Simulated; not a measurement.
# SrMo2: one candidate of a structure search

Where does this trial cell of SrMo2 go when cell and atoms are let free?

Method: DFT PBE, scalar-relativistic, plane waves, PAW.

## (1) The system as given

Symmetry: P3m1, No. 156, trigonal system. Conventional cell: a = 3.650 Å, b = 3.650 Å, c = 4.973 Å, α = 90.00°, β = 90.00°, γ = 120.00°. Sr (site symmetry 3m) has 3 Mo at 2.12 Å in its first shell of neighbours. Mo (site symmetry 3m) is surrounded by 3 Sr at 2.12 Å. Mo (site symmetry 3m) has 6 Mo at 3.05 to 3.47 Å and 6 Sr at 3.23 to 3.29 Å in its first shell of neighbours.

As a file:

```
CELL_PARAMETERS angstrom
3.64976 0.00000 0.00000
-1.82488 3.16079 0.00000
0.00000 0.00000 4.97340
ATOMIC_POSITIONS crystal
Sr 0.00000 0.00000 0.17976
Mo 0.33333 0.66667 0.13243
Mo 0.66667 0.33333 0.68781
```

Recipe of the guess: PtS2 type (P-3m1) distorted into a subgroup (P3m1, No. 156). Its size is a rough estimate.

## (2) The guess as it stands, on a coarse mesh

Contents of input.yaml:

```yaml
crystal:
  lattice:
    - [3.64976065, 0.0, 0.0]
    - [-1.82488033, 3.16078544, 0.0]
    - [0.0, 0.0, 4.97340178]
  atoms:
    - { symbol: Sr, position: [0.0, 0.0, 0.17975676] }
    - { symbol: Mo, position: [0.33333333, 0.66666667, 0.13242867] }
    - { symbol: Mo, position: [0.66666667, 0.33333333, 0.68781457] }
basis:
  ecutwfc: 420
kpoints:
  mp_grid: { grid: [6, 6, 4] }
hamiltonian:
  xc: pbe
scf:
  occupations: { method: gaussian, width: 0.1 }
  lower_state_search: "off"
output:
  forces: true
  stress: true
  eigenvalues: true
```

On the command line:

```sh
dft run input.yaml --threads 1 --pin off --max-ram 2560MiB --backend cpu --events-out ev --progress --plain --runs-dir out
```

Output, cut to the lines that bear on the results:

```text
Warning: RAYON_NUM_THREADS=1 ignored (pool sized by the plan → 1); use --threads N
[...]
Pseudopotentials: kind: paw
Pseudopotential: Sr, paw, valence charge 10, recommended cutoff 420 eV (normal), Sr.paw
Pseudopotential: Mo, paw, valence charge 14, recommended cutoff 420 eV (normal), Mo.paw
Functional definition: PBE
[...]
Crystal: 3 atoms, lattice volume = 57.374 Å³
Basis set: ecut = 420 eV, 1121 PW (Γ), exchange–correlation on 50×50×72 points (8 copies of the dense FFT grid, shifted against one another)
Bands: 23, of which v1, the nominal top of the filled ones, is band 19 counted from 1 (18 counted from 0)
Symmetry: 6 space group operations
Space group: P3m1 (ITA 156), of the structure as read, at distance tolerance 3.9e-5 Å
k-points: 24 of 144 (time reversal used)
[...]
SCF iter   1: F=—  HF=-13444.606869 eV  |F-HF|=—  |Δ(HF+E_count)|=         —  Δρ=4.29e-2  dr2=2.95e0  ethr=1.77e-3  ⟨swp⟩=6.6  Hψ=3137  notcnv=0
[...]
SCF iter   8: F=-13444.262932 eV  HF=-13444.262932 eV  |F-HF|=1.48e-8  |Δ(HF+E_count)|=   3.79e-8  Δρ=6.11e-6  dr2=2.99e-8  ethr=2.63e-10  ⟨swp⟩=6.8  Hψ=2632  notcnv=0
[...]
SCF converged after 8 iterations
Free energy (F): -13444.262932 eV
[...]
E sigma→0 (E₀):  -13444.255761 eV
Entropy (-TS):   -0.014343 eV (-4.781 meV/atom)
Fermi energy:    15.818632 eV
[...]
--- Forces (eV/Å), atoms counted from 1 ---
  atom   1  Sr    -0.00000000     0.00000000     2.81512262
  atom   2  Mo    -0.00000000     0.00000000    -3.50259071
  atom   3  Mo    -0.00000000     0.00000000     0.68750489
[...]
--- Stress (GPa, compression-positive) ---
       61.696685       0.000000       0.000000
        0.000000      61.696685       0.000000
        0.000000       0.000000     -17.530880
  P = ⅓ Tr σ = 35.2875 GPa (352.875 kbar)
--- Band table (eV; the first three rows and the last of 24) ---
  k-point 0: bands = ["-45.1926", "-44.8937", "-19.7344", "-19.7344", "-19.3272", "-19.1699", "-19.1699", "-19.1211", "-18.3946", "-1.6803", "-1.6803", "-0.5989", "10.9688", "13.2274", "14.1403", "14.1403", "15.5818", "15.5818", "15.6814", "15.6814", "16.4294", "18.5348", "18.5348"]
[...]
```

Wall time 6.6 s (1 thread of Intel Xeon at 2.50GHz (Skylake/Cascade Lake), shared host); peak memory 0.35 GiB.

From the probe: pressure 35.3 GPa, largest force 3.50 eV/Å, gap on this mesh none (metal). A cheap, loose relaxation comes first.

## (3) A loose first relaxation

input.yaml, as its differences from that of step 2:

```diff
@@ -22 +22,6 @@
   eigenvalues: true
+relax:
+  adjacent_minimum: "off"
+  f_tol: 0.04
+  max_steps: 70
+  cell: { stress_tol: 0.4 }
```

On the command line:

```sh
dft run input.yaml --threads 1 --pin off --max-ram 2560MiB --backend cpu --events-out ev --progress --plain --runs-dir out
```

Output:

```text
Warning: RAYON_NUM_THREADS=1 ignored (pool sized by the plan → 1); use --threads N
Engine: dft, x86_64-unknown-linux-gnu
[... 4 set-up lines as earlier in the session ...]
  parameter kappa = 0.804
  parameter beta = 0.06672455060314922
  exchange = pbe_x(kappa = kappa, mu = beta*pi^2/3)
  correlation = pbe_c(beta = beta)
Crystal: 3 atoms, lattice volume = 57.374 Å³
Basis set: ecut = 420 eV, 1121 PW (Γ), exchange–correlation on 50×50×72 points (8 copies of the dense FFT grid, shifted against one another)
Bands: 23, of which v1, the nominal top of the filled ones, is band 19 counted from 1 (18 counted from 0)
[... 2 set-up lines as earlier in the session ...]
k-points: 24 of 144 (time reversal used)
Non-local potential: Sr, projectors of the file, l = 0: 3, l = 1: 2, l = 2: 2
Non-local potential: Mo, projectors of the file, l = 0: 3, l = 1: 2, l = 2: 2, l = 3: 1
PAW form: soft (Blöchl's): semilocal exchange-correlation on the pseudo side does not see the compensation charge
PAW one-centre angular grid: Sr, 110 points (default); XC on 64 Gauss nodes
PAW one-centre angular grid: Mo, 590 points (default); XC on 64 Gauss nodes
Initial density: superposition of atomic densities (neutral atoms: chi_scale 0, normalization atom), corrected by the library's trained network
Initial wavefunctions: pseudopotential atomic-orbital guess
Functional: x = pbe(κ = 0.804, μ = 0.2195149727645171), c = pbe(β = 0.06672455060314922)
SCF iter   1: F=—  HF=-13444.606869 eV  |F-HF|=—  |Δ(HF+E_count)|=         —  Δρ=4.29e-2  dr2=2.95e0  ethr=1.77e-3  ⟨swp⟩=6.6  Hψ=3137  notcnv=0
preconditioner: auto → Kerker (q_TF=auto, 2.547 Å⁻¹)  [metal: Δε(μ)=0.046 eV  Ē_g=7.596 eV  σ=0.100 eV  W_gap=0.24  n_scr=22 (ndim 8)  ℏωp=21.9 eV  f_vac=0.000  D(μ)=2.10/eV (n_scr^D=22)]
SCF iter   2: F=—  HF=-13444.383073 eV  |F-HF|=—  |Δ(HF+E_count)|=   2.24e-1  Δρ=2.24e-2  dr2=8.40e-1  ethr=1.77e-3  ⟨swp⟩=1.9  Hψ=787  notcnv=0
SCF iter   3: F=—  HF=-13444.269893 eV  |F-HF|=—  |Δ(HF+E_count)|=   1.13e-1  Δρ=4.61e-3  dr2=2.07e-2  ethr=1.77e-3  ⟨swp⟩=2.0  Hψ=658  notcnv=0
SCF iter   4: F=—  HF=-13444.263128 eV  |F-HF|=—  |Δ(HF+E_count)|=   6.77e-3  Δρ=1.35e-3  dr2=1.67e-3  ethr=5.45e-5  ⟨swp⟩=2.3  Hψ=937  notcnv=0
SCF iter   5: F=—  HF=-13444.262909 eV  |F-HF|=—  |Δ(HF+E_count)|=   2.19e-4  Δρ=5.83e-4  dr2=3.06e-4  ethr=4.39e-6  ⟨swp⟩=2.1  Hψ=821  notcnv=0
SCF iter   6: F=—  HF=-13444.262879 eV  |F-HF|=—  |Δ(HF+E_count)|=   3.03e-5  Δρ=1.32e-4  dr2=1.66e-5  ethr=8.04e-7  ⟨swp⟩=2.1  Hψ=753  notcnv=0
SCF iter   7: F=—  HF=-13444.262932 eV  |F-HF|=—  |Δ(HF+E_count)|=   5.33e-5  Δρ=2.10e-5  dr2=3.07e-7  ethr=4.37e-8  ⟨swp⟩=1.7  Hψ=686  notcnv=0
SCF iter   8: F=-13444.262932 eV  HF=-13444.262932 eV  |F-HF|=1.48e-8  |Δ(HF+E_count)|=   3.82e-8  Δρ=6.11e-6  dr2=3.00e-8  ethr=2.63e-10  ⟨swp⟩=6.8  Hψ=2632  notcnv=0
SCF 1 converged in 8 iterations: F = -13444.262932 eV  dr2 = 3.00e-8
relax step   1: F+E_penalty+E_count = -13444.26293217 eV  Δ(F+E_penalty+E_count) = +0.000e0 eV  max|allowed force component| = 3.503e0 eV/Å  Δτ_max = 0.0000 Å  P = +35.287 GPa  Ω = 57.374 Å³  (8 SCF iters, dr2 threshold 1.00e-7 eV, accepted)
Crystal: 3 atoms, lattice volume = 61.725 Å³
Basis set: ecut = 420 eV, 1217 PW (Γ), exchange–correlation on 50×50×72 points (8 copies of the dense FFT grid, shifted against one another)
Initial density: handed on by an earlier stage of this run
Initial wavefunctions: those handed on with the density
SCF iter   1: F=—  HF=-13447.088774 eV  |F-HF|=—  |Δ(HF+E_count)|=         —  Δρ=7.08e-2  dr2=9.58e0  ethr=3.10e-3  ⟨swp⟩=6.9  Hψ=2854  notcnv=0
preconditioner: auto → Kerker (q_TF=auto, 2.516 Å⁻¹)  [metal: Δε(μ)=0.016 eV  Ē_g=7.133 eV  σ=0.100 eV  W_gap=0.09  n_scr=20 (ndim 8)  ℏωp=21.1 eV  f_vac=0.000  D(μ)=5.30/eV (n_scr^D=60)]
SCF iter   2: F=—  HF=-13446.691128 eV  |F-HF|=—  |Δ(HF+E_count)|=   3.98e-1  Δρ=3.15e-2  dr2=1.88e0  ethr=3.10e-3  ⟨swp⟩=1.2  Hψ=749  notcnv=0
SCF iter   3: F=—  HF=-13446.587179 eV  |F-HF|=—  |Δ(HF+E_count)|=   1.04e-1  Δρ=5.11e-3  dr2=3.56e-2  ethr=3.10e-3  ⟨swp⟩=1.1  Hψ=555  notcnv=0
SCF iter   4: F=—  HF=-13446.584977 eV  |F-HF|=—  |Δ(HF+E_count)|=   2.20e-3  Δρ=1.43e-3  dr2=1.99e-3  ethr=9.37e-5  ⟨swp⟩=1.1  Hψ=579  notcnv=0
SCF iter   5: F=—  HF=-13446.585088 eV  |F-HF|=—  |Δ(HF+E_count)|=   1.11e-4  Δρ=3.25e-4  dr2=1.18e-4  ethr=5.24e-6  ⟨swp⟩=1.4  Hψ=588  notcnv=0
SCF iter   6: F=—  HF=-13446.585116 eV  |F-HF|=—  |Δ(HF+E_count)|=   2.84e-5  Δρ=1.02e-4  dr2=7.92e-6  ethr=3.10e-7  ⟨swp⟩=2.0  Hψ=721  notcnv=0
SCF iter   7: F=—  HF=-13446.585115 eV  |F-HF|=—  |Δ(HF+E_count)|=   1.33e-6  Δρ=3.17e-5  dr2=9.53e-7  ethr=2.08e-8  ⟨swp⟩=3.0  Hψ=1039  notcnv=0
SCF iter   8: F=-13446.585115 eV  HF=-13446.585115 eV  |F-HF|=4.88e-8  |Δ(HF+E_count)|=   1.32e-7  Δρ=9.10e-6  dr2=8.04e-8  ethr=7.89e-10  ⟨swp⟩=6.8  Hψ=2477  notcnv=0
SCF 2 converged in 8 iterations: F = -13446.585115 eV  dr2 = 8.04e-8
relax step   2: F+E_penalty+E_count = -13446.58511492 eV  Δ(F+E_penalty+E_count) = -2.322e0 eV  max|allowed force component| = 4.135e0 eV/Å  Δτ_max = 0.0982 Å  P = +15.132 GPa  Ω = 61.725 Å³  energy of the carried Pulay correction = -1.048e-3 eV  (8 SCF iters, dr2 threshold 3.00e-7 eV, accepted)
Crystal: 3 atoms, lattice volume = 63.508 Å³
Basis set: ecut = 420 eV, 1263 PW (Γ), exchange–correlation on 50×50×72 points (8 copies of the dense FFT grid, shifted against one another)
SCF iter   1: F=—  HF=-13448.850805 eV  |F-HF|=—  |Δ(HF+E_count)|=         —  Δρ=5.21e-2  dr2=4.73e0  ethr=3.10e-3  ⟨swp⟩=6.3  Hψ=2828  notcnv=0
preconditioner: auto → Kerker (q_TF=auto, 2.504 Å⁻¹)  [metal: Δε(μ)=0.075 eV  Ē_g=7.188 eV  σ=0.100 eV  W_gap=0.40  n_scr=20 (ndim 8)  ℏωp=20.8 eV  f_vac=0.000  D(μ)=3.13/eV (n_scr^D=22)]
SCF iter   2: F=—  HF=-13448.628169 eV  |F-HF|=—  |Δ(HF+E_count)|=   2.23e-1  Δρ=2.38e-2  dr2=9.18e-1  ethr=3.10e-3  ⟨swp⟩=1.0  Hψ=745  notcnv=0
SCF iter   3: F=—  HF=-13448.575215 eV  |F-HF|=—  |Δ(HF+E_count)|=   5.30e-2  Δρ=3.20e-3  dr2=5.88e-3  ethr=2.41e-3  ⟨swp⟩=1.1  Hψ=553  notcnv=0
SCF iter   4: F=—  HF=-13448.575499 eV  |F-HF|=—  |Δ(HF+E_count)|=   2.84e-4  Δρ=8.82e-4  dr2=4.92e-4  ethr=1.55e-5  ⟨swp⟩=2.2  Hψ=775  notcnv=0  defer=1
SCF iter   5: F=—  HF=-13448.575506 eV  |F-HF|=—  |Δ(HF+E_count)|=   6.75e-6  Δρ=2.47e-4  dr2=6.74e-5  ethr=1.29e-6  ⟨swp⟩=2.7  Hψ=954  notcnv=0  defer=1
SCF iter   6: F=—  HF=-13448.575507 eV  |F-HF|=—  |Δ(HF+E_count)|=   1.13e-6  Δρ=6.79e-5  dr2=3.70e-6  ethr=1.77e-7  ⟨swp⟩=2.0  Hψ=733  notcnv=0  defer=1
SCF iter   7: F=—  HF=-13448.575507 eV  |F-HF|=—  |Δ(HF+E_count)|=   1.25e-7  Δρ=2.04e-5  dr2=3.99e-7  ethr=7.89e-10  ⟨swp⟩=7.2  Hψ=2816  notcnv=0
SCF iter   8: F=-13448.575507 eV  HF=-13448.575507 eV  |F-HF|=5.00e-9  |Δ(HF+E_count)|=   1.57e-8  Δρ=5.16e-6  dr2=1.83e-8  ethr=7.89e-10  ⟨swp⟩=4.0  Hψ=1794  notcnv=0
SCF 3 converged in 8 iterations: F = -13448.575507 eV  dr2 = 1.83e-8
relax step   3: F+E_penalty+E_count = -13448.57550662 eV  Δ(F+E_penalty+E_count) = -1.990e0 eV  max|allowed force component| = 5.387e0 eV/Å  Δτ_max = 0.1959 Å  P = +7.949 GPa  Ω = 63.508 Å³  energy of the carried Pulay correction = -1.455e-3 eV  (8 SCF iters, dr2 threshold 3.00e-7 eV, accepted)
[... from here on, the SCF cycles and remarks between the steps are left out ...]
relax step   4: F+E_penalty+E_count = -13450.23196908 eV  Δ(F+E_penalty+E_count) = -1.656e0 eV  max|allowed force component| = 4.702e0 eV/Å  Δτ_max = 0.1916 Å  P = +5.165 GPa  Ω = 64.837 Å³  energy of the carried Pulay correction = -1.752e-3 eV  (7 SCF iters, dr2 threshold 3.00e-7 eV, accepted)
relax step   5: F+E_penalty+E_count = -13451.51944613 eV  Δ(F+E_penalty+E_count) = -1.287e0 eV  max|allowed force component| = 3.821e0 eV/Å  Δτ_max = 0.1990 Å  P = +5.943 GPa  Ω = 66.033 Å³  energy of the carried Pulay correction = -2.013e-3 eV  (7 SCF iters, dr2 threshold 3.00e-7 eV, accepted)
relax step   6: F+E_penalty+E_count = -13452.35552157 eV  Δ(F+E_penalty+E_count) = -8.361e-1 eV  max|allowed force component| = 1.802e0 eV/Å  Δτ_max = 0.1930 Å  P = +5.804 GPa  Ω = 67.493 Å³  energy of the carried Pulay correction = -2.325e-3 eV  (7 SCF iters, dr2 threshold 3.00e-7 eV, accepted)
relax step   7: F+E_penalty+E_count = -13452.81474423 eV  Δ(F+E_penalty+E_count) = -4.592e-1 eV  max|allowed force component| = 6.806e-1 eV/Å  Δτ_max = 0.1915 Å  P = +2.951 GPa  Ω = 70.224 Å³  energy of the carried Pulay correction = -2.889e-3 eV  (7 SCF iters, dr2 threshold 3.00e-7 eV, accepted)
relax step   8: F+E_penalty+E_count = -13452.95243984 eV  Δ(F+E_penalty+E_count) = -1.377e-1 eV  max|allowed force component| = 3.182e-1 eV/Å  Δτ_max = 0.1325 Å  P = +0.662 GPa  Ω = 74.630 Å³  energy of the carried Pulay correction = -3.752e-3 eV  (7 SCF iters, dr2 threshold 3.00e-7 eV, accepted)
relax step   9: F+E_penalty+E_count = -13452.98935973 eV  Δ(F+E_penalty+E_count) = -3.692e-2 eV  max|allowed force component| = 3.627e-1 eV/Å  Δτ_max = 0.0391 Å  P = -0.096 GPa  Ω = 76.769 Å³  energy of the carried Pulay correction = -4.151e-3 eV  (6 SCF iters, dr2 threshold 3.00e-7 eV, accepted)
relax step  10: F+E_penalty+E_count = -13453.11885139 eV  Δ(F+E_penalty+E_count) = -1.295e-1 eV  max|allowed force component| = 1.349e0 eV/Å  Δτ_max = 0.0939 Å  P = +0.018 GPa  Ω = 79.082 Å³  energy of the carried Pulay correction = -4.568e-3 eV  (7 SCF iters, dr2 threshold 3.00e-7 eV, accepted)
relax step  11: F+E_penalty+E_count = -13453.62019758 eV  Δ(F+E_penalty+E_count) = -5.013e-1 eV  max|allowed force component| = 1.486e0 eV/Å  Δτ_max = 0.1678 Å  P = -1.053 GPa  Ω = 82.408 Å³  energy of the carried Pulay correction = -5.145e-3 eV  (6 SCF iters, dr2 threshold 3.00e-7 eV, accepted)
relax step  12: F+E_penalty+E_count = -13453.22589509 eV  Δ(F+E_penalty+E_count) = +3.943e-1 eV  max|allowed force component| = 2.143e0 eV/Å  Δτ_max = 0.1711 Å  P = -2.886 GPa  Ω = 85.997 Å³  energy of the carried Pulay correction = -5.738e-3 eV  (7 SCF iters, dr2 threshold 3.00e-7 eV, rejected (line search))
relax step  13: F+E_penalty+E_count = -13453.73338157 eV  Δ(F+E_penalty+E_count) = -1.132e-1 eV  max|allowed force component| = 3.086e-1 eV/Å  Δτ_max = 0.0687 Å  P = -0.759 GPa  Ω = 81.185 Å³  energy of the carried Pulay correction = -4.936e-3 eV  (9 SCF iters, accepted)
relax step  14: F+E_penalty+E_count = -13453.74555971 eV  Δ(F+E_penalty+E_count) = -1.218e-2 eV  max|allowed force component| = 9.695e-3 eV/Å  Δτ_max = 0.0279 Å  P = -0.279 GPa  Ω = 80.267 Å³  energy of the carried Pulay correction = -4.777e-3 eV  (6 SCF iters, dr2 threshold 3.00e-7 eV, accepted)
relax step  15: F+E_penalty+E_count = -13453.74733596 eV  Δ(F+E_penalty+E_count) = -1.776e-3 eV  max|allowed force component| = 2.574e-3 eV/Å  Δτ_max = 0.0004 Å  P = -0.220 GPa  Ω = 79.866 Å³  energy of the carried Pulay correction = -4.706e-3 eV  (6 SCF iters, dr2 threshold 3.00e-7 eV, accepted)
Basis set: ecut = 420 eV, 1567 PW (Γ), exchange–correlation on 60×60×80 points (8 copies of the dense FFT grid, shifted against one another)
Initial wavefunctions: pseudopotential atomic-orbital guess (no wavefunctions were taken with the density)
iter 1 solved again at ethr=5.27e-7 eV; its pass at ethr=3.10e-3 eV (dr2=2.00e-4 eV) is discarded
SCF iter   1: F=—  HF=-13453.759641 eV  |F-HF|=—  |Δ(HF+E_count)|=         —  Δρ=7.69e-4  dr2=4.88e-5  ethr=5.27e-7  ⟨swp⟩=3.2  Hψ=4204  notcnv=0
preconditioner: auto → Kerker (q_TF=auto, 2.411 Å⁻¹)  [metal: Δε(μ)=0.044 eV  Ē_g=7.949 eV  σ=0.100 eV  W_gap=0.24  n_scr=22 (ndim 8)  ℏωp=18.6 eV  f_vac=0.000  D(μ)=2.80/eV (n_scr^D=22)]
SCF iter   2: F=—  HF=-13453.760673 eV  |F-HF|=—  |Δ(HF+E_count)|=   1.03e-3  Δρ=3.90e-4  dr2=9.11e-6  ethr=1.28e-7  ⟨swp⟩=2.1  Hψ=752  notcnv=0
SCF iter   3: F=—  HF=-13453.761027 eV  |F-HF|=—  |Δ(HF+E_count)|=   3.54e-4  Δρ=5.50e-5  dr2=2.80e-7  ethr=2.40e-8  ⟨swp⟩=2.0  Hψ=778  notcnv=0
SCF iter   4: F=—  HF=-13453.761034 eV  |F-HF|=—  |Δ(HF+E_count)|=   7.41e-6  Δρ=3.72e-6  dr2=6.09e-9  ethr=7.36e-10  ⟨swp⟩=2.0  Hψ=782  notcnv=0
iter 5 did not close the SCF: its close was put off for the readings that it lacked (scf_convergence_deferred on its scf_iter line)
SCF iter   5: F=-13453.761034 eV  HF=-13453.761034 eV  |F-HF|=8.73e-11  |Δ(HF+E_count)|=   3.02e-8  Δρ=6.03e-7  dr2=7.33e-10  ethr=1.60e-11  ⟨swp⟩=2.2  Hψ=852  notcnv=0
SCF iter   6: F=-13453.761034 eV  HF=-13453.761034 eV  |F-HF|=8.00e-11  |Δ(HF+E_count)|=  1.75e-10  Δρ=2.02e-7  dr2=1.22e-10  ethr=1.93e-12  ⟨swp⟩=3.2  Hψ=2069  notcnv=0
SCF 16 converged in 6 iterations: F = -13453.761034 eV  dr2 = 1.22e-10
relax step  16: F+E_penalty+E_count = -13453.76103431 eV  Δ(F+E_penalty+E_count) = -1.370e-2 eV  max|allowed force component| = 2.575e-3 eV/Å  Δτ_max = 0.0000 Å  P = +0.110 GPa  Ω = 79.866 Å³  stress off target by 1.85e-1 GPa  SCF on the basis re-selected at this cell (its energy is not comparable with the rows above)  (6 SCF iters)
basis re-selected at this cell: Δ(F+E_penalty+E_count) = -1.370e-2 eV, ΔP = +0.330 GPa vs the last step (what re-selecting the basis moved, of the pressure what is left beyond the Pulay correction that the steps carried, after the strain that the cell walked since its last selection, with what the two solves' SCF thresholds leave and, on support functions, any second-order correction that the steps lacked; it is no measure of the basis error at this ecutwfc). The dense FFT grid was sized anew with the basis: this SCF ran on 30×30×40 points, the steps before it on 25×25×36, so part of this shift can come from that change (see relax.cell in the input reference). This SCF's stress stands 1.85e-1 GPa from its target on what of the cell is left free (relax.cell.stress_tol is 4.00e-1 GPa) and its largest allowed force component is 2.58e-3 eV/Å (relax.f_tol is 4.00e-2 eV/Å): within both
SCF converged after 6 iterations
Free energy (F): -13453.761034 eV
Harris-Foulkes:  -13453.761034 eV  (|F-HF|=8.00e-11)
Internal energy: -13453.747016 eV  (E = F + TS)
E sigma→0 (E₀):  -13453.754025 eV
Entropy (-TS):   -0.014018 eV (-4.673 meV/atom)
Fermi energy:    10.838321 eV
--- Per-component energies (eV) ---
  E_band       = -433.808241
  E_kinetic    = 1130.245994
  E_local      = -3706.736756  (includes V_loc(G=0)·N_el)
  E_nonlocal   = 496.080935
  E_hartree    = 1297.907704
  E_xc         = -537.685680
  E_vxc        = -616.546004  (∫ρ·V_xc dr)
  E_paw        = -9099.992088  (= ΣΔE_a)
  E_vpaw       = -332.668324  (= ΣTr[D̂ρ^β])
  E_aug_tail   = 0.000088  (compensation charges beyond the density's cutoff)
  E_ewald      = -3033.567213
  E_smearing   = -0.014018  (= −TS)
  E_closure    = 0.000000  (closes the sum)
  Σ components = -13453.761034   (vs F -13453.761034, Δ=0.00e0)
--- Forces (eV/Å), atoms counted from 1 ---
  atom   1  Sr    -0.00000000     0.00000000    -0.00108081
  atom   2  Mo     0.00000000    -0.00000000    -0.00149457
  atom   3  Mo     0.00000000     0.00000000     0.00257534
  max |Σ_I F_I| component: 3.57e-8 eV/Å
--- Stress (GPa, compression-positive) ---
        0.184902       0.000000       0.000000
        0.000000       0.184902       0.000000
        0.000000       0.000000      -0.040381
  P = ⅓ Tr σ = 0.1098 GPa (1.098 kbar)
--- Band table (eV; the first three rows and the last of 24) ---
  k-point 0: bands = ["-49.6359", "-48.8886", "-24.4923", "-24.4923", "-23.8772", "-23.5731", "-22.9862", "-22.5772", "-22.5772", "-5.8982", "-5.8256", "-5.8256", "6.3912", "8.2324", "9.4845", "9.4845", "10.4805", "10.4805", "11.1529", "11.1529", "12.4108", "12.6652", "12.6652"]
  k-point 1: bands = ["-49.6359", "-48.8886", "-24.4923", "-24.4923", "-23.8857", "-23.5641", "-22.9862", "-22.5772", "-22.5772", "-5.9114", "-5.8259", "-5.8259", "6.7267", "8.3948", "9.4108", "9.4108", "10.4024", "10.4024", "10.9157", "11.1688", "11.1688", "12.8787", "12.8787"]
  k-point 2: bands = ["-49.6359", "-48.8886", "-24.4923", "-24.4923", "-23.8938", "-23.5555", "-22.9862", "-22.5772", "-22.5772", "-5.9244", "-5.8262", "-5.8262", "7.1498", "8.9176", "9.3421", "9.3421", "9.4613", "10.3331", "10.3331", "11.1821", "11.1821", "13.1012", "13.1012"]
  k-point 23: bands = ["-49.2722", "-49.2722", "-24.7497", "-23.8580", "-23.5332", "-23.5332", "-23.2839", "-23.2839", "-22.2582", "-5.9939", "-5.9939", "-5.8680", "6.9141", "8.0346", "9.6756", "9.6756", "10.2167", "10.2167", "10.4982", "10.4982", "13.3613", "13.3613", "13.4225"]
--- Relaxed structure (15 steps of the walk, 14 accepted, 1 SCFs on fresh bases) ---
  F+E_penalty+E_count = -13453.76103431 eV   max|allowed force component| = 2.575e-3 eV/Å   (the final SCF, on the basis selected at the relaxed cell)
  cell:  # Å, volume = 79.8656 Å³
    - [4.105207882903871, 3.2469840216875428e-9, 3.040035316991891e-17]
    - [-2.052603944263906, 3.555214312787393, -1.5200176605782966e-17]
    - [4.142550295264927e-17, 6.788111698949425e-33, 5.4721629684435324]
  atoms:
    - { symbol: Sr, position: [7.746417968695494e-18, -7.074816979083575e-27, 0.333367927642552] }
    - { symbol: Mo, position: [0.33333333333333337, 0.6666666666666665, -0.16666641920801128] }
    - { symbol: Mo, position: [0.6666666666666667, 0.3333333333333333, 0.8332984915654592] }
```

It took 1.9 min on 1 thread of Intel Xeon at 2.50GHz (Skylake/Cascade Lake), shared host; peak memory 0.4 GiB.

Relaxation path:

```csv
step,E - E(step 1) (eV/cell),largest force component (eV/Å),pressure (GPa),volume (Å³)
1,0.0000,3.5026,35.29,57.37
2,-2.3222,4.1349,15.13,61.73
3,-4.3126,5.3870,7.95,63.51
4,-5.9690,4.7023,5.17,64.84
5,-7.2565,3.8213,5.94,66.03
6,-8.0926,1.8016,5.80,67.49
7,-8.5518,0.6806,2.95,70.22
8,-8.6895,0.3182,0.66,74.63
9,-8.7264,0.3627,-0.10,76.77
10,-8.8559,1.3491,0.02,79.08
11,-9.3573,1.4856,-1.05,82.41
12,-8.9630,2.1429,-2.89,86.00
13,-9.4705,0.3086,-0.76,81.18
14,-9.4826,0.0097,-0.28,80.27
15,-9.4844,0.0026,-0.22,79.87
16,-9.4981,0.0026,0.11,79.87
```

Step 1 is the start. Step 16 repeats the geometry before it on a plane-wave basis chosen anew for that cell, so its energy need not be comparable with the rows above. Step 12 was tried and not accepted.

|  | before | after | change |
| --- | --- | --- | --- |
| a (Å) | 3.650 | 4.105 | +12.5 % |
| b (Å) | 3.650 | 4.105 | +12.5 % |
| c (Å) | 4.973 | 5.472 | +10.0 % |
| volume (Å³/atom) | 19.12 | 26.62 | +39.2 % |
| shortest distance (Å) | 2.120 | 2.370 | +11.8 % |
| space group (0.01 Å) | P3m1 | P6/mmm | changed |

(Part 1 of 2 ends here.)
